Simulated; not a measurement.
**NaS6: one candidate of a structure search**

Aim: relax a trial structure of NaS6 and see where it ends.

Program: an electronic-structure code. Level of theory: DFT PBE, scalar-relativistic, plane waves, PAW. These are calculated values, not measurements.

## 1. Starting point

It takes space group Pm-3m (No. 221, cubic). The conventional cell has a = 5.489 Å, b = 5.489 Å, c = 5.489 Å, α = 90.00°, β = 90.00°, γ = 90.00°. Around Na (site symmetry m-3m) lie 24 S at 4.04 Å. S (site symmetry 4mm) is surrounded by 5 S at 2.27 Å.

Coordinates:

```xyz
7
Lattice="5.4888 0.0000 0.0000 0.0000 5.4888 0.0000 0.0000 0.0000 5.4888" Properties=species:S:1:pos:R:3 pbc="T T T"
Na    0.0000    0.0000    0.0000
S     1.1362    2.7444    2.7444
S     2.7444    1.1362    2.7444
S     4.3527    2.7444    2.7444
S     2.7444    4.3527    2.7444
S     2.7444    2.7444    1.1362
S     2.7444    2.7444    4.3527
```

The cell is invented: species swapped into a database cell of YbB6 (Pm-3m, No. 221), with Na on the Yb sites and S on the B sites. The dimensions are guesses.

## 2. The guess as it stands, on a coarse mesh

input.yaml reads:

```yaml
crystal:
  lattice:
    - [5.488845, 0.0, 0.0]
    - [0.0, 5.488845, 0.0]
    - [0.0, 0.0, 5.488845]
  atoms:
    - { symbol: Na, position: [0.0, 0.0, 0.0] }
    - { symbol: S, position: [0.207, 0.5, 0.5] }
    - { symbol: S, position: [0.5, 0.207, 0.5] }
    - { symbol: S, position: [0.793, 0.5, 0.5] }
    - { symbol: S, position: [0.5, 0.793, 0.5] }
    - { symbol: S, position: [0.5, 0.5, 0.207] }
    - { symbol: S, position: [0.5, 0.5, 0.793] }
basis:
  ecutwfc: 420
kpoints:
  mp_grid: { grid: [4, 4, 4] }
hamiltonian:
  xc: pbe
scf:
  occupations: { method: gaussian, width: 0.1 }
  lower_state_search: "off"
output:
  forces: true
  stress: true
  eigenvalues: true
```

Run with:

```sh
> dft run input.yaml --threads 1 --pin off --max-ram 2048MiB --backend cpu --events-out ev --progress --plain --runs-dir out
```

Standard output, shortened:

```text
Warning: RAYON_NUM_THREADS=1 ignored (pool sized by the plan → 1); use --threads N
[...]
Pseudopotentials: kind: paw
Pseudopotential: Na, paw, valence charge 9, recommended cutoff 420 eV (normal), Na.paw
Pseudopotential: S, paw, valence charge 6, recommended cutoff 420 eV (normal), S.paw
Functional definition: PBE
[...]
Crystal: 7 atoms, lattice volume = 165.365 Å³
Basis set: ecut = 420 eV, 3239 PW (Γ), exchange–correlation on 80×80×80 points (8 copies of the dense FFT grid, shifted against one another)
Bands: 30, of which v1, the nominal top of the filled ones, is band 23 counted from 1 (22 counted from 0)
Symmetry: 48 space group operations
Space group: Pm-3m (ITA 221), of the structure as read, at distance tolerance 5.5e-5 Å
k-points: 10 of 64
[...]
SCF iter   1: F=—  HF=-6890.547647 eV  |F-HF|=—  |Δ(HF+E_count)|=         —  Δρ=5.82e-3  dr2=6.13e-2  ethr=1.77e-3  ⟨swp⟩=6.7  Hψ=1418  notcnv=0
[...]
SCF iter   7: F=-6890.541318 eV  HF=-6890.541318 eV  |F-HF|=3.64e-9  |Δ(HF+E_count)|=   1.07e-7  Δρ=3.64e-6  dr2=3.23e-8  ethr=2.22e-10  ⟨swp⟩=9.1  Hψ=1369  notcnv=0
[...]
SCF converged after 7 iterations
Free energy (F): -6890.541318 eV
[...]
E sigma→0 (E₀):  -6890.529651 eV
Entropy (-TS):   -0.023333 eV (-3.333 meV/atom)
Fermi energy:    5.779911 eV
[...]
--- Forces (eV/Å), atoms counted from 1 ---
  atom   1  Na    -0.00000000    -0.00000000     0.00000000
  atom   2  S     -4.21774251     0.00000000     0.00000000
  atom   3  S     -0.00000000    -4.21774251     0.00000000
  atom   4  S      4.21774251    -0.00000000     0.00000000
  atom   5  S      0.00000000     4.21774251     0.00000000
  atom   6  S     -0.00000000     0.00000000    -4.21774251
  atom   7  S     -0.00000000     0.00000000     4.21774251
[...]
--- Stress (GPa, compression-positive) ---
       17.590305       0.000000       0.000000
        0.000000      17.590305       0.000000
        0.000000       0.000000      17.590305
  P = ⅓ Tr σ = 17.5903 GPa (175.903 kbar)
--- Band table (eV; the first three rows and the last of 10) ---
[...]
```

Wall time 3.4 s (1 thread of Arm Neoverse V1, shared host); peak memory 0.36 GiB.

The probe gives pressure 17.6 GPa, largest force 4.22 eV/Å, gap on this mesh none (metal). A cheap, loose relaxation comes first.

## 3. Coarse relaxation

Changes to input.yaml since step 2:

```diff
@@ -26 +26,6 @@
   eigenvalues: true
+relax:
+  adjacent_minimum: "off"
+  f_tol: 0.04
+  max_steps: 70
+  cell: { stress_tol: 0.4 }
```

Run with:

```sh
> dft run input.yaml --threads 1 --pin off --max-ram 2048MiB --backend cpu --events-out ev --progress --plain --runs-dir out
```

Standard output:

```text
Warning: RAYON_NUM_THREADS=1 ignored (pool sized by the plan → 1); use --threads N
Engine: dft, aarch64-unknown-linux-gnu
[... 4 set-up lines as earlier in the session ...]
  parameter kappa = 0.804
  parameter beta = 0.06672455060314922
  exchange = pbe_x(kappa = kappa, mu = beta*pi^2/3)
  correlation = pbe_c(beta = beta)
Crystal: 7 atoms, lattice volume = 165.365 Å³
Basis set: ecut = 420 eV, 3239 PW (Γ), exchange–correlation on 80×80×80 points (8 copies of the dense FFT grid, shifted against one another)
Bands: 30, of which v1, the nominal top of the filled ones, is band 23 counted from 1 (22 counted from 0)
[... 2 set-up lines as earlier in the session ...]
k-points: 10 of 64
Non-local potential: Na, projectors of the file, l = 0: 3, l = 1: 2, l = 2: 1
Non-local potential: S, projectors of the file, l = 0: 2, l = 1: 2, l = 2: 2
PAW form: soft (Blöchl's): semilocal exchange-correlation on the pseudo side does not see the compensation charge
PAW one-centre angular grid: Na, 110 points (default); XC on 64 Gauss nodes
PAW one-centre angular grid: S, 110 points (default); XC on 64 Gauss nodes
Initial density: superposition of atomic densities (neutral atoms: chi_scale 0, normalization atom), corrected by the library's trained network
Initial wavefunctions: pseudopotential atomic-orbital guess
Functional: x = pbe(κ = 0.804, μ = 0.2195149727645171), c = pbe(β = 0.06672455060314922)
SCF iter   1: F=—  HF=-6890.547636 eV  |F-HF|=—  |Δ(HF+E_count)|=         —  Δρ=5.82e-3  dr2=6.13e-2  ethr=1.77e-3  ⟨swp⟩=6.6  Hψ=1417  notcnv=0
preconditioner: auto → LDOS  [metal: Δε(μ)=0.090 eV  Ē_g=9.093 eV  σ=0.100 eV  W_gap=0.45  n_scr=26 (ndim 8)  ℏωp=17.1 eV  f_vac=0.105  D(μ)=4.94/eV (n_scr^D=32)  β→1.0]
SCF iter   2: F=—  HF=-6890.540766 eV  |F-HF|=—  |Δ(HF+E_count)|=   6.87e-3  Δρ=2.16e-3  dr2=5.64e-3  ethr=1.36e-4  ⟨swp⟩=2.3  Hψ=619  notcnv=0  defer=11
SCF iter   3: F=—  HF=-6890.541374 eV  |F-HF|=—  |Δ(HF+E_count)|=   6.08e-4  Δρ=8.10e-4  dr2=1.88e-3  ethr=1.25e-5  ⟨swp⟩=2.0  Hψ=518  notcnv=0  defer=11
SCF iter   4: F=—  HF=-6890.541039 eV  |F-HF|=—  |Δ(HF+E_count)|=   3.35e-4  Δρ=3.12e-4  dr2=1.88e-4  ethr=4.17e-6  ⟨swp⟩=2.0  Hψ=505  notcnv=0  defer=11
SCF iter   5: F=—  HF=-6890.541017 eV  |F-HF|=—  |Δ(HF+E_count)|=   2.22e-5  Δρ=8.73e-5  dr2=1.78e-5  ethr=4.18e-7  ⟨swp⟩=2.5  Hψ=453  notcnv=0  defer=11
SCF iter   6: F=—  HF=-6890.541318 eV  |F-HF|=—  |Δ(HF+E_count)|=   3.01e-4  Δρ=2.10e-5  dr2=5.82e-7  ethr=3.95e-8  ⟨swp⟩=2.3  Hψ=425  notcnv=0  defer=11
SCF iter   7: F=-6890.541318 eV  HF=-6890.541318 eV  |F-HF|=3.66e-9  |Δ(HF+E_count)|=   1.07e-7  Δρ=3.64e-6  dr2=3.22e-8  ethr=2.22e-10  ⟨swp⟩=9.3  Hψ=1374  notcnv=0
SCF 1 converged in 7 iterations: F = -6890.541318 eV  dr2 = 3.22e-8
relax step   1: F+E_penalty+E_count = -6890.54131789 eV  Δ(F+E_penalty+E_count) = +0.000e0 eV  max|allowed force component| = 4.218e0 eV/Å  Δτ_max = 0.0000 Å  P = +17.590 GPa  Ω = 165.365 Å³  (7 SCF iters, dr2 threshold 1.00e-7 eV, accepted)
Crystal: 7 atoms, lattice volume = 182.915 Å³
Basis set: ecut = 420 eV, 3575 PW (Γ), exchange–correlation on 80×80×80 points (8 copies of the dense FFT grid, shifted against one another)
Initial density: handed on by an earlier stage of this run
Initial wavefunctions: those handed on with the density
iter 1 solved again at ethr=1.12e-4 eV; its pass at ethr=3.10e-3 eV (dr2=5.05e-2 eV) is discarded
SCF iter   1: F=—  HF=-6892.633379 eV  |F-HF|=—  |Δ(HF+E_count)|=         —  Δρ=4.89e-3  dr2=5.14e-2  ethr=1.12e-4  ⟨swp⟩=1.6  Hψ=1505  notcnv=0
preconditioner: auto → LDOS  [metal: Δε(μ)=0.054 eV  Ē_g=9.210 eV  σ=0.100 eV  W_gap=0.30  n_scr=26 (ndim 8)  ℏωp=16.7 eV  f_vac=0.200  D(μ)=5.79/eV (n_scr^D=32)  β→1.0]
SCF iter   2: F=—  HF=-6892.618492 eV  |F-HF|=—  |Δ(HF+E_count)|=   1.49e-2  Δρ=2.15e-3  dr2=1.00e-2  ethr=1.12e-4  ⟨swp⟩=2.0  Hψ=596  notcnv=0
SCF iter   3: F=—  HF=-6892.616520 eV  |F-HF|=—  |Δ(HF+E_count)|=   1.97e-3  Δρ=1.18e-3  dr2=3.24e-3  ethr=2.22e-5  ⟨swp⟩=2.0  Hψ=526  notcnv=0
SCF iter   4: F=—  HF=-6892.615580 eV  |F-HF|=—  |Δ(HF+E_count)|=   9.41e-4  Δρ=4.66e-4  dr2=2.81e-4  ethr=7.20e-6  ⟨swp⟩=2.2  Hψ=466  notcnv=0
SCF iter   5: F=—  HF=-6892.616174 eV  |F-HF|=—  |Δ(HF+E_count)|=   5.94e-4  Δρ=1.17e-4  dr2=3.49e-5  ethr=6.24e-7  ⟨swp⟩=2.0  Hψ=359  notcnv=0
SCF iter   6: F=—  HF=-6892.616166 eV  |F-HF|=—  |Δ(HF+E_count)|=   7.73e-6  Δρ=1.99e-5  dr2=1.14e-6  ethr=7.76e-8  ⟨swp⟩=2.1  Hψ=455  notcnv=0
SCF iter   7: F=-6892.616166 eV  HF=-6892.616166 eV  |F-HF|=6.00e-9  |Δ(HF+E_count)|=   1.60e-8  Δρ=4.45e-6  dr2=6.19e-8  ethr=1.56e-9  ⟨swp⟩=6.2  Hψ=1269  notcnv=0
SCF 2 converged in 7 iterations: F = -6892.616166 eV  dr2 = 6.19e-8
relax step   2: F+E_penalty+E_count = -6892.61616616 eV  Δ(F+E_penalty+E_count) = -2.075e0 eV  max|allowed force component| = 3.602e0 eV/Å  Δτ_max = 0.0256 Å  P = +9.607 GPa  Ω = 182.915 Å³  energy of the carried Pulay correction = -1.064e-3 eV  (7 SCF iters, dr2 threshold 7.00e-7 eV, accepted)
Crystal: 7 atoms, lattice volume = 209.601 Å³
Basis set: ecut = 420 eV, 4067 PW (Γ), exchange–correlation on 80×80×80 points (8 copies of the dense FFT grid, shifted against one another)
iter 1 solved again at ethr=4.40e-4 eV; its pass at ethr=3.10e-3 eV (dr2=1.98e-1 eV) is discarded
SCF iter   1: F=—  HF=-6896.060597 eV  |F-HF|=—  |Δ(HF+E_count)|=         —  Δρ=8.54e-3  dr2=2.00e-1  ethr=4.40e-4  ⟨swp⟩=1.0  Hψ=1701  notcnv=0
preconditioner: auto → LDOS  [metal: Δε(μ)=0.071 eV  Ē_g=8.886 eV  σ=0.100 eV  W_gap=0.37  n_scr=26 (ndim 8)  ℏωp=15.6 eV  f_vac=0.235  D(μ)=9.47/eV (n_scr^D=80)  β→1.0]
SCF iter   2: F=—  HF=-6896.011851 eV  |F-HF|=—  |Δ(HF+E_count)|=   4.87e-2  Δρ=3.38e-3  dr2=2.33e-2  ethr=4.40e-4  ⟨swp⟩=2.8  Hψ=667  notcnv=0
SCF iter   3: F=—  HF=-6896.012889 eV  |F-HF|=—  |Δ(HF+E_count)|=   1.04e-3  Δρ=2.43e-3  dr2=1.27e-2  ethr=5.18e-5  ⟨swp⟩=2.0  Hψ=599  notcnv=0
SCF iter   4: F=—  HF=-6896.008304 eV  |F-HF|=—  |Δ(HF+E_count)|=   4.58e-3  Δρ=2.55e-4  dr2=2.26e-4  ethr=2.82e-5  ⟨swp⟩=2.0  Hψ=525  notcnv=0
SCF iter   5: F=—  HF=-6896.008680 eV  |F-HF|=—  |Δ(HF+E_count)|=   3.75e-4  Δρ=1.32e-4  dr2=3.02e-5  ethr=5.02e-7  ⟨swp⟩=2.0  Hψ=516  notcnv=0
SCF iter   6: F=—  HF=-6896.008675 eV  |F-HF|=—  |Δ(HF+E_count)|=   5.01e-6  Δρ=2.99e-5  dr2=2.01e-6  ethr=6.71e-8  ⟨swp⟩=2.0  Hψ=518  notcnv=0
SCF iter   7: F=-6896.008675 eV  HF=-6896.008675 eV  |F-HF|=3.19e-8  |Δ(HF+E_count)|=   2.77e-7  Δρ=6.70e-6  dr2=8.83e-8  ethr=1.56e-9  ⟨swp⟩=6.2  Hψ=1276  notcnv=0
SCF 3 converged in 7 iterations: F = -6896.008675 eV  dr2 = 8.83e-8
relax step   3: F+E_penalty+E_count = -6896.00867513 eV  Δ(F+E_penalty+E_count) = -3.393e0 eV  max|allowed force component| = 1.326e0 eV/Å  Δτ_max = 0.1640 Å  P = +2.257 GPa  Ω = 209.601 Å³  energy of the carried Pulay correction = -2.492e-3 eV  (7 SCF iters, dr2 threshold 7.00e-7 eV, accepted)
[... 11 lines left out ...]
relax step   4: F+E_penalty+E_count = -6896.63051849 eV  Δ(F+E_penalty+E_count) = -6.218e-1 eV  max|allowed force component| = 1.691e-1 eV/Å  Δτ_max = 0.0747 Å  P = +0.907 GPa  Ω = 236.710 Å³  energy of the carried Pulay correction = -3.753e-3 eV  (6 SCF iters, dr2 threshold 7.00e-7 eV, accepted)
[... 11 lines left out ...]
relax step   5: F+E_penalty+E_count = -6896.64562463 eV  Δ(F+E_penalty+E_count) = -1.511e-2 eV  max|allowed force component| = 4.149e-1 eV/Å  Δτ_max = 0.0219 Å  P = -1.129 GPa  Ω = 261.890 Å³  energy of the carried Pulay correction = -4.784e-3 eV  (6 SCF iters, dr2 threshold 7.00e-7 eV, accepted)
[... 11 lines left out ...]
relax step   6: F+E_penalty+E_count = -6896.67427728 eV  Δ(F+E_penalty+E_count) = -2.865e-2 eV  max|allowed force component| = 3.031e-1 eV/Å  Δτ_max = 0.0058 Å  P = +0.237 GPa  Ω = 253.099 Å³  energy of the carried Pulay correction = -4.437e-3 eV  (6 SCF iters, dr2 threshold 7.00e-7 eV, accepted)
[... 10 lines left out ...]
relax step   7: F+E_penalty+E_count = -6896.68110142 eV  Δ(F+E_penalty+E_count) = -6.824e-3 eV  max|allowed force component| = 2.633e-2 eV/Å  Δτ_max = 0.0085 Å  P = -0.022 GPa  Ω = 251.247 Å³  energy of the carried Pulay correction = -4.363e-3 eV  (5 SCF iters, dr2 threshold 7.00e-7 eV, accepted)
Basis set: ecut = 420 eV, 4945 PW (Γ), exchange–correlation on 90×90×90 points (8 copies of the dense FFT grid, shifted against one another)
Initial wavefunctions: pseudopotential atomic-orbital guess (no wavefunctions were taken with the density)
iter 1 solved again at ethr=1.65e-6 eV; its pass at ethr=3.10e-3 eV (dr2=7.42e-4 eV) is discarded
SCF iter   1: F=—  HF=-6896.735446 eV  |F-HF|=—  |Δ(HF+E_count)|=         —  Δρ=9.86e-4  dr2=6.87e-4  ethr=1.65e-6  ⟨swp⟩=2.3  Hψ=1996  notcnv=0
preconditioner: auto → LDOS  [metal: Δε(μ)=0.029 eV  Ē_g=8.473 eV  σ=0.100 eV  W_gap=0.16  n_scr=32 (ndim 8)  ℏωp=14.2 eV  f_vac=0.298  D(μ)=15.77/eV (n_scr^D=170)  β→1.0]
SCF iter   2: F=—  HF=-6896.741327 eV  |F-HF|=—  |Δ(HF+E_count)|=   5.88e-3  Δρ=3.59e-4  dr2=3.90e-4  ethr=1.53e-6  ⟨swp⟩=2.8  Hψ=643  notcnv=0
SCF iter   3: F=—  HF=-6896.740391 eV  |F-HF|=—  |Δ(HF+E_count)|=   9.35e-4  Δρ=1.02e-4  dr2=8.04e-5  ethr=8.66e-7  ⟨swp⟩=2.0  Hψ=582  notcnv=0
SCF iter   4: F=—  HF=-6896.740756 eV  |F-HF|=—  |Δ(HF+E_count)|=   3.65e-4  Δρ=5.46e-5  dr2=2.28e-5  ethr=1.79e-7  ⟨swp⟩=2.0  Hψ=508  notcnv=0
SCF iter   5: F=—  HF=-6896.740816 eV  |F-HF|=—  |Δ(HF+E_count)|=   6.00e-5  Δρ=9.86e-6  dr2=8.87e-7  ethr=5.06e-8  ⟨swp⟩=2.0  Hψ=512  notcnv=0
SCF iter   6: F=—  HF=-6896.740778 eV  |F-HF|=—  |Δ(HF+E_count)|=   3.78e-5  Δρ=4.02e-6  dr2=9.59e-8  ethr=1.97e-9  ⟨swp⟩=2.1  Hψ=435  notcnv=0
SCF iter   7: F=—  HF=-6896.740778 eV  |F-HF|=—  |Δ(HF+E_count)|=   1.35e-8  Δρ=1.99e-6  dr2=2.12e-8  ethr=2.13e-10  ⟨swp⟩=2.0  Hψ=441  notcnv=0
SCF iter   8: F=-6896.740778 eV  HF=-6896.740778 eV  |F-HF|=5.57e-10  |Δ(HF+E_count)|=   8.31e-9  Δρ=3.61e-7  dr2=5.04e-10  ethr=9.96e-12  ⟨swp⟩=2.9  Hψ=1129  notcnv=0
the search or the solves at the SCF's close seem to have found levels that the self-consistency loop had missed (the run counts 1). By its estimate they hold under 1e-12 electrons; where the run keeps them, the occupations were computed again with them
SCF 8 converged in 8 iterations: F = -6896.740778 eV  dr2 = 5.04e-10
relax step   8: F+E_penalty+E_count = -6896.74077827 eV  Δ(F+E_penalty+E_count) = -5.968e-2 eV  max|allowed force component| = 3.175e-2 eV/Å  Δτ_max = 0.0000 Å  P = +0.329 GPa  Ω = 251.247 Å³  stress off target by 3.29e-1 GPa  SCF on the basis re-selected at this cell (its energy is not comparable with the rows above)  (8 SCF iters)
basis re-selected at this cell: Δ(F+E_penalty+E_count) = -5.968e-2 eV, ΔP = +0.351 GPa vs the last step (what re-selecting the basis moved, of the pressure what is left beyond the Pulay correction that the steps carried, after the strain that the cell walked since its last selection, with what the two solves' SCF thresholds leave and, on support functions, any second-order correction that the steps lacked; it is no measure of the basis error at this ecutwfc). The dense FFT grid was sized anew with the basis: this SCF ran on 45×45×45 points, the steps before it on 40×40×40, so part of this shift can come from that change (see relax.cell in the input reference). This SCF's stress stands 3.29e-1 GPa from its target on what of the cell is left free (relax.cell.stress_tol is 4.00e-1 GPa) and its largest allowed force component is 3.17e-2 eV/Å (relax.f_tol is 4.00e-2 eV/Å): within both
SCF converged after 8 iterations
Free energy (F): -6896.740778 eV
Harris-Foulkes:  -6896.740778 eV  (|F-HF|=5.57e-10)
Internal energy: -6896.661397 eV  (E = F + TS)
E sigma→0 (E₀):  -6896.701088 eV
Entropy (-TS):   -0.079381 eV (-11.340 meV/atom)
Fermi energy:    1.878057 eV
--- Per-component energies (eV) ---
  E_band       = -419.582380
  E_kinetic    = 750.798599
  E_local      = -2866.893650  (includes V_loc(G=0)·N_el)
  E_nonlocal   = 289.246000
  E_hartree    = 1021.062032
  E_xc         = -614.600502
  E_vxc        = -564.984610  (∫ρ·V_xc dr)
  E_paw        = -3864.668977  (= ΣΔE_a)
  E_vpaw       = -69.872100  (= ΣTr[D̂ρ^β])
  E_aug_tail   = -0.000005  (compensation charges beyond the density's cutoff)
  E_ewald      = -1611.604894
  E_smearing   = -0.079381  (= −TS)
  E_closure    = 0.000000  (closes the sum)
  Σ components = -6896.740778   (vs F -6896.740778, Δ=0.00e0)
--- Forces (eV/Å), atoms counted from 1 ---
  atom   1  Na    -0.00000000     0.00000000     0.00000000
  atom   2  S     -0.03174545    -0.00000000    -0.00000000
  atom   3  S     -0.00000000    -0.03174545     0.00000000
  atom   4  S      0.03174545     0.00000000     0.00000000
  atom   5  S      0.00000000     0.03174545    -0.00000000
  atom   6  S     -0.00000000     0.00000000    -0.03174545
  atom   7  S      0.00000000    -0.00000000     0.03174545
  max |Σ_I F_I| component: 2.89e-17 eV/Å
--- Stress (GPa, compression-positive) ---
        0.328825       0.000000       0.000000
        0.000000       0.328825      -0.000000
        0.000000      -0.000000       0.328825
  P = ⅓ Tr σ = 0.3288 GPa (3.288 kbar)
--- Band table (eV; the first three rows and the last of 10) ---
  k-point 0: bands = ["-53.1244", "-25.0198", "-25.0198", "-25.0198", "-13.8678", "-13.2533", "-13.2533", "-8.5931", "-8.5931", "-8.5931", "-5.1228", "-1.8979", "-1.8979", "-1.8979", "-1.5647", "-1.5647", "-1.5647", "-1.3444", "-1.3444", "-0.0505", "-0.0505", "-0.0505", "2.5259", "3.3850", "3.3850", "3.3850", "5.5175", "5.5175", "5.5175", "6.3578"]
  k-point 1: bands = ["-53.1244", "-25.0198", "-25.0198", "-25.0198", "-13.8013", "-13.3335", "-13.2530", "-8.6461", "-8.5887", "-8.5887", "-4.7045", "-2.5391", "-2.0086", "-2.0086", "-1.7018", "-1.7018", "-1.5876", "-1.3425", "-1.2267", "-0.0453", "0.5415", "0.5415", "2.8402", "2.8443", "2.8443", "3.3853", "5.0686", "5.7133", "5.7133", "6.0645"]
  k-point 2: bands = ["-53.1244", "-25.0198", "-25.0198", "-25.0198", "-13.6977", "-13.4507", "-13.2527", "-8.6942", "-8.5842", "-8.5842", "-3.7881", "-3.5785", "-2.1471", "-2.1471", "-1.7417", "-1.7417", "-1.6100", "-1.3410", "-1.2087", "-0.0400", "1.5397", "1.5397", "1.8641", "1.8641", "3.3471", "3.3856", "4.3700", "5.8955", "5.8955", "6.0093"]
  k-point 9: bands = ["-53.1244", "-25.0198", "-25.0198", "-25.0198", "-13.4484", "-13.4484", "-13.4484", "-10.0615", "-7.6667", "-7.6667", "-3.2183", "-3.2183", "-3.2183", "-2.7718", "-2.7718", "-2.7718", "-0.8524", "-0.8524", "-0.8524", "1.8156", "1.8156", "1.8156", "1.9539", "1.9539", "1.9539", "2.8218", "3.2135", "6.2818", "6.2818", "6.2818"]
--- Relaxed structure (7 steps of the walk, 7 accepted, 1 SCFs on fresh bases) ---
  F+E_penalty+E_count = -6896.74077827 eV   max|allowed force component| = 3.175e-2 eV/Å   (the final SCF, on the basis selected at the relaxed cell)
  cell:  # Å, volume = 251.2468 Å³
    - [6.310059991280064, -1.8697569876759412e-33, -5.0074178554068125e-33]
    - [-3.91605755358738e-33, 6.310059991280064, -3.209883240645393e-34]
    - [-3.851859888774471e-33, -3.209883240645393e-34, 6.310059991280064]
  atoms:
    - { symbol: Na, position: [-2.3251901684964335e-18, -2.460638139476803e-18, -2.212316859346119e-18] }
    - { symbol: S, position: [0.15535656701019668, 0.49999999999999994, 0.49999999999999994] }
    - { symbol: S, position: [0.49999999999999994, 0.15535656701019673, 0.49999999999999994] }
    - { symbol: S, position: [0.844643432989803, 0.49999999999999994, 0.49999999999999994] }
    - { symbol: S, position: [0.49999999999999994, 0.844643432989803, 0.49999999999999994] }
    - { symbol: S, position: [0.49999999999999994, 0.49999999999999994, 0.15535656701019668] }
    - { symbol: S, position: [0.49999999999999994, 0.49999999999999994, 0.844643432989803] }
```

Wall time 29 s (1 thread of Arm Neoverse V1, shared host); peak memory 0.44 GiB.

Step by step:

| step | E - E(step 1) (eV/cell) | largest force component (eV/Å) | pressure (GPa) | volume (Å³) |
| --- | --- | --- | --- | --- |
| 1 | 0.0000 | 4.2177 | 17.59 | 165.36 |
| 2 | -2.0748 | 3.6021 | 9.61 | 182.91 |
| 3 | -5.4674 | 1.3261 | 2.26 | 209.60 |
| 4 | -6.0892 | 0.1691 | 0.91 | 236.71 |
| 5 | -6.1043 | 0.4149 | -1.13 | 261.89 |
| 6 | -6.1330 | 0.3031 | 0.24 | 253.10 |
| 7 | -6.1398 | 0.0263 | -0.02 | 251.25 |
| 8 | -6.1995 | 0.0317 | 0.33 | 251.25 |

Step 1 is the start. Step 8 repeats the geometry before it on a plane-wave basis chosen anew for that cell, so its energy need not be comparable with the rows above.

|  | before | after | change |
| --- | --- | --- | --- |
| a (Å) | 5.489 | 6.310 | +15.0 % |
| b (Å) | 5.489 | 6.310 | +15.0 % |
| c (Å) | 5.489 | 6.310 | +15.0 % |
| volume (Å³/atom) | 23.62 | 35.89 | +51.9 % |
| shortest distance (Å) | 2.272 | 1.961 | -13.7 % |
| space group (0.01 Å) | Pm-3m | Pm-3m | same |

The run keeps the 48 symmetry operations of the start, so it could not have lowered the symmetry.

(Part 1 of 2 ends here.)
